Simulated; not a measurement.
# ZnO4: what a guessed cell relaxes into, part 4 of 4

Where does this trial cell of ZnO4 go when cell and atoms are let free?

DFT PBE, scalar-relativistic, plane waves, PAW.

### 6 Variant: occupations.width 0.001

input.yaml reads:

```yaml
crystal:
  lattice:
    - [-2.0197024343, 2.0197024343, 3.4211804565]
    - [2.0197024343, -2.0197024343, 3.4211804565]
    - [2.0197024343, 2.0197024343, -3.4211804565]
  atoms:
    - { symbol: Zn, position: [0.0, 0.0, 0.0], spin: 0.21 }
    - { symbol: O, position: [0.2958039815, 0.2958039815, 0.0], spin: 1.46 }
    - { symbol: O, position: [0.7041960185, 0.7041960185, 0.0], spin: 1.46 }
    - { symbol: O, position: [0.5, 0.0, 0.5], spin: 1.46 }
    - { symbol: O, position: [0.0, 0.5, 0.5], spin: 1.46 }
basis:
  ecutwfc: 420
kpoints:
  mp_grid: { grid: [14, 14, 14] }
hamiltonian:
  xc: pbe
scf:
  occupations: { method: gaussian, width: 0.001 }
output:
  forces: true
  eigenvalues: true
  stress: true
magnetization:
  spin_polarized: true
```

Command:

```
dft run input.yaml --threads 1 --pin off --max-ram 2560MiB --backend cpu --events-out ev --progress --plain --runs-dir out
```

What it wrote:

```text
Warning: RAYON_NUM_THREADS=1 ignored (pool sized by the plan → 1); use --threads N
Engine: dft, x86_64-unknown-linux-gnu
Pseudopotentials: kind: paw
Pseudopotential: Zn, paw, valence charge 12, recommended cutoff 420 eV (normal), Zn.paw
Pseudopotential: O, paw, valence charge 6, recommended cutoff 420 eV (normal), O.paw
Functional definition: PBE
  parameter kappa = 0.804
  parameter beta = 0.06672455060314922
  exchange = pbe_x(kappa = kappa, mu = beta*pi^2/3)
  correlation = pbe_c(beta = beta)
Crystal: 5 atoms, lattice volume = 55.823 Å³
Basis set: ecut = 420 eV, 1095 PW (Γ), exchange–correlation on 60×60×60 points (8 copies of the dense FFT grid, shifted against one another)
Bands: 27, of which v1, the nominal top of the filled ones, is band 18 counted from 1 (17 counted from 0)
Symmetry: 16 space group operations
Space group: I4/mmm (ITA 139), of the structure as read, at distance tolerance 3.8e-5 Å
Magnetic group: BNS 139.531 (UNI 1191), of the structure as read, at distance tolerance 3.8e-5 Å
k-points: 244 of 2744
Non-local potential: Zn, projectors of the file, l = 0: 2, l = 1: 2, l = 2: 3, l = 3: 1
Non-local potential: O, projectors of the file, l = 0: 2, l = 1: 2, l = 2: 1
PAW form: soft (Blöchl's): semilocal exchange-correlation on the pseudo side does not see the compensation charge
PAW one-centre angular grid: Zn, 590 points (default); XC on 64 Gauss nodes
PAW one-centre angular grid: O, 110 points (default); XC on 64 Gauss nodes
Initial density: superposition of atomic densities (chi_scale 0.1, normalization cell, long waves kept (reshape's long-wave potential 0.02 eV rms))
Starting moments: Σ|m| = 6.05 μB on 5 of 5 sites
Initial wavefunctions: pseudopotential atomic-orbital guess
Functional: x = pbe(κ = 0.804, μ = 0.2195149727645171), c = pbe(β = 0.06672455060314922)
SCF iter   1: F=—  HF=-5574.821168 eV  |F-HF|=—  |Δ(HF+E_count)|=         —  Δρ=7.31e-2 (↑2.87e-2 ↓7.31e-2)  dr2=3.36e0  dr2_m=7.90e-1  M=6.000 μB ∫|m|=6.046 μB  β_m=0.30  ethr=3.10e-3  ⟨swp⟩=5.7  Hψ=55640  notcnv=0
preconditioner: auto → none  [insulator: Δε(μ)=0.003 eV  Ē_g=15.822 eV  σ=0.001 eV  W_gap=0.61  n_scr=14 (ndim 8)  ℏωp=29.8 eV  f_vac=0.001  D(μ)=3.80/eV (n_scr^D=34)  ε∞_Penn≈4.6]
SCF iter   2: F=—  HF=-5575.365600 eV  |F-HF|=—  |Δ(HF+E_count)|=   5.44e-1  Δρ=9.69e-2 (↑3.16e-2 ↓9.69e-2)  dr2=9.94e0  dr2_m=7.84e-1  M=5.786 μB ∫|m|=5.821 μB  β_m=0.30  ethr=3.10e-3  ⟨swp⟩=2.3  Hψ=27219  notcnv=0  defer=1486
spin-set hold released at iteration 2 (site moments show no strong build): the magnetisation degrees of freedom join the quasi-Newton model from the next iteration; the mixer history was kept
SCF iter   3: F=—  HF=-5574.556034 eV  |F-HF|=—  |Δ(HF+E_count)|=   8.10e-1  Δρ=3.13e-2 (↑1.91e-2 ↓3.13e-2)  dr2=1.64e-1  dr2_m=2.76e-1  M=6.000 μB ∫|m|=6.053 μB  β_m=0.30  ethr=3.10e-3  ⟨swp⟩=2.4  Hψ=23652  notcnv=0  defer=1498
SCF iter   4: F=—  HF=-5574.641968 eV  |F-HF|=—  |Δ(HF+E_count)|=   8.59e-2  Δρ=2.20e-2 (↑1.29e-2 ↓2.20e-2)  dr2=7.63e-2  dr2_m=1.43e-1  M=6.000 μB ∫|m|=6.071 μB  β_m=0.43  ethr=4.56e-4  ⟨swp⟩=3.0  Hψ=25827  notcnv=0  defer=1495
SCF iter   5: F=—  HF=-5574.704793 eV  |F-HF|=—  |Δ(HF+E_count)|=   6.28e-2  Δρ=1.90e-2 (↑3.67e-3 ↓1.90e-2)  dr2=1.83e-1  dr2_m=6.39e-2  M=6.000 μB ∫|m|=6.086 μB  β_m=0.47  ethr=2.12e-4  ⟨swp⟩=2.8  Hψ=25175  notcnv=0  defer=1491
SCF iter   6: F=—  HF=-5574.699132 eV  |F-HF|=—  |Δ(HF+E_count)|=   5.66e-3  Δρ=3.72e-3 (↑1.34e-3 ↓3.72e-3)  dr2=9.13e-3  dr2_m=2.17e-3  M=6.000 μB ∫|m|=6.085 μB  β_m=0.52  ethr=2.12e-4  ⟨swp⟩=2.0  Hψ=16559  notcnv=0  defer=1489
SCF iter   7: F=—  HF=-5574.698975 eV  |F-HF|=—  |Δ(HF+E_count)|=   1.57e-4  Δρ=1.22e-3 (↑7.07e-4 ↓1.22e-3)  dr2=4.29e-4  dr2_m=2.74e-4  M=6.000 μB ∫|m|=6.088 μB  β_m=0.70  ethr=2.54e-5  ⟨swp⟩=2.6  Hψ=22914  notcnv=0  defer=1488
SCF iter   8: F=—  HF=-5574.699199 eV  |F-HF|=—  |Δ(HF+E_count)|=   2.24e-4  Δρ=1.20e-3 (↑1.97e-4 ↓1.20e-3)  dr2=8.95e-4  dr2_m=1.73e-4  M=6.000 μB ∫|m|=6.088 μB  β_m=0.70  ethr=1.19e-6  ⟨swp⟩=2.0  Hψ=22184  notcnv=0  defer=1488
SCF iter   9: F=—  HF=-5574.699113 eV  |F-HF|=—  |Δ(HF+E_count)|=   8.66e-5  Δρ=3.31e-4 (↑6.83e-5 ↓3.31e-4)  dr2=4.92e-5  dr2_m=1.48e-5  M=6.000 μB ∫|m|=6.088 μB  β_m=0.85  ethr=1.19e-6  ⟨swp⟩=2.2  Hψ=19052  notcnv=0  defer=1488
SCF iter  10: F=—  HF=-5574.699149 eV  |F-HF|=—  |Δ(HF+E_count)|=   3.60e-5  Δρ=1.91e-4 (↑4.14e-5 ↓1.91e-4)  dr2=2.80e-5  dr2_m=4.06e-6  M=6.000 μB ∫|m|=6.088 μB  β_m=0.88  ethr=1.37e-7  ⟨swp⟩=2.7  Hψ=22077  notcnv=0  defer=1488
SCF iter  11: F=—  HF=-5574.699147 eV  |F-HF|=—  |Δ(HF+E_count)|=   2.09e-6  Δρ=9.61e-6 (↑5.84e-6 ↓9.61e-6)  dr2=4.83e-8  dr2_m=1.12e-8  M=6.000 μB ∫|m|=6.089 μB  β_m=0.89  ethr=7.78e-8  ⟨swp⟩=2.2  Hψ=17835  notcnv=0  defer=1488
SCF iter  12: F=-5574.699147 eV  HF=-5574.699147 eV  |F-HF|=8.14e-9  |Δ(HF+E_count)|=   4.92e-9  Δρ=4.40e-6 (↑1.43e-6 ↓4.40e-6)  dr2=9.86e-9  dr2_m=2.96e-9  M=6.000 μB ∫|m|=6.089 μB  ethr=1.34e-10  ⟨swp⟩=6.7  Hψ=57999  notcnv=0
SCF 1 converged in 12 iterations: F = -5574.699147 eV  dr2 = 9.86e-9
SCF converged after 12 iterations
Magnetization: 6.0000 μB (21.0000 up, 15.0000 down)
Absolute magnetization: 6.0968 μB (∫|ρ↑−ρ↓|, with the PAW one-centre terms)
Spin contamination: 0.0262 ħ² per cell (⟨S²⟩ above its minimum at these occupations)
Per-site moments (μB) at R_I (Å): [(0.19163651221628863, 0.83312725414875), (1.4457616117573922, 0.8348990103817171), (1.4457616117573922, 0.8348990103817171), (1.2144434665542165, 0.83312725414875), (1.2144434665542165, 0.83312725414875)]
Free energy (F): -5574.699147 eV
Harris-Foulkes:  -5574.699147 eV  (|F-HF|=8.14e-9)
Internal energy: -5574.699144 eV  (E = F + TS)
E sigma→0 (E₀):  -5574.699146 eV
Entropy (-TS):   -0.000002 eV (-0.000 meV/atom)
Fermi energy:    3.657274 eV
--- Per-component energies (eV) ---
  E_band       = -96.016307
  E_kinetic    = 803.043811
  E_local      = -3047.065676  (includes V_loc(G=0)·N_el)
  E_nonlocal   = 812.258992
  E_hartree    = 1142.736482
  E_xc         = -422.043517
  E_vxc        = -414.773906  (∫ρ·V_xc dr)
  E_paw        = -2456.207975  (= ΣΔE_a)
  E_vpaw       = -534.961229  (= ΣTr[D̂ρ^β])
  E_aug_tail   = 0.008561  (compensation charges beyond the density's cutoff)
  E_ewald      = -2407.429823
  E_smearing   = -0.000002  (= −TS)
  E_closure    = 0.000000  (closes the sum)
  Σ components = -5574.699147   (vs F -5574.699147, Δ=0.00e0)
--- Forces (eV/Å), atoms counted from 1 ---
  atom   1  Zn     0.00000000     0.00000000     0.00000000
  atom   2  O      0.00000000     0.00000000     0.00612399
  atom   3  O      0.00000000    -0.00000000    -0.00612399
  atom   4  O      0.00000000     0.00000000     0.00000000
  atom   5  O      0.00000000     0.00000000     0.00000000
  max |Σ_I F_I| component: 1.04e-17 eV/Å
--- Stress (GPa, compression-positive) ---
       -0.030142      -0.000000      -0.000000
       -0.000000      -0.030142      -0.000000
        0.000000       0.000000       0.044933
  P = ⅓ Tr σ = -0.0051 GPa (-0.051 kbar)
--- Band table (eV; the first three rows and the last of 488) ---
  k-point 0 ↑: bands = ["-15.6939", "-13.7774", "-13.7522", "-13.2875", "-2.0818", "-1.7358", "-1.7358", "-1.4214", "-1.0847", "-0.5604", "-0.5604", "-0.4655", "0.5663", "0.5663", "0.7740", "0.7740", "1.0888", "1.0964", "2.6486", "2.7901", "2.7901", "9.4340", "16.0076", "18.5124", "18.6753", "18.6753", "18.6796"]
  k-point 1 ↑: bands = ["-15.6537", "-13.7898", "-13.7660", "-13.3003", "-2.1058", "-1.7726", "-1.7245", "-1.4726", "-1.3893", "-0.7340", "-0.4438", "-0.2420", "0.5121", "0.5799", "0.6710", "0.8360", "1.3176", "1.3233", "2.6261", "2.6794", "2.7797", "9.6075", "16.0790", "18.2162", "18.2602", "18.4861", "19.3002"]
  k-point 2 ↑: bands = ["-15.5360", "-13.8239", "-13.8042", "-13.3413", "-2.1850", "-1.8756", "-1.8099", "-1.6998", "-1.6179", "-1.0933", "-0.3635", "0.1850", "0.3423", "0.4413", "1.0014", "1.0062", "1.6721", "1.7317", "2.4079", "2.5632", "2.7511", "10.0873", "16.2570", "17.6801", "17.9242", "17.9634", "19.3867"]
  k-point 243 ↓: bands = ["-12.6926", "-11.7798", "-11.6467", "-11.1287", "-1.5249", "-1.3305", "-1.3305", "-1.2671", "-0.6780", "-0.0214", "-0.0214", "2.6311", "2.7898", "3.0777", "3.0777", "3.3640", "4.0964", "4.6151", "4.6151", "5.2777", "5.2777", "10.8541", "16.6163", "18.0310", "19.6944", "19.6944", "20.7826"]
```

It took 1.8 min on 1 thread of AMD EPYC (Zen 3), shared host; peak memory 0.74 GiB.

```
    run     ending        energy change  pressure (GPa)  gap (eV)  abs. moment (μB)  force (eV/Å)  cycles     time
 step 5  converged                    0             0.0      0.00              6.10          0.00       -   11 min
variant  converged  +0.1 meV/atom (σ→0)             0.0      0.00              6.10          0.01      12  1.8 min
```

Changing the smearing hardly moves the energy: +0.1 meV/atom.

### 7 Summary of results

This closing draws on all 4 parts. Changes of volume or cell count from the first structure of part 1.

| quantity | value |
| --- | --- |
| symmetry at the end (tolerance 0.05 Å) | space group I4/mmm (No. 139) |
| conventional cell | a = 4.039 Å, b = 4.039 Å, c = 6.842 Å, α = 90.00°, β = 90.00°, γ = 90.00° |
| volume | 11.16 Å³/atom |
| energy over the elements (uncorrected; H, N, O, F and Cl as molecules) | +0.84 eV/atom |
| gap on the mesh | none (metal) |
| total moment | 6.00 μB/cell |

**Reading.** The space group I4/mmm (No. 139) is kept, and the volume per atom grows by 25.4 % from the first guess. With a positive formation energy it can't be a ground state. No finished test with a distortion of lower symmetry is shown, so the end may be a saddle point. Other magnetic orders were not searched.
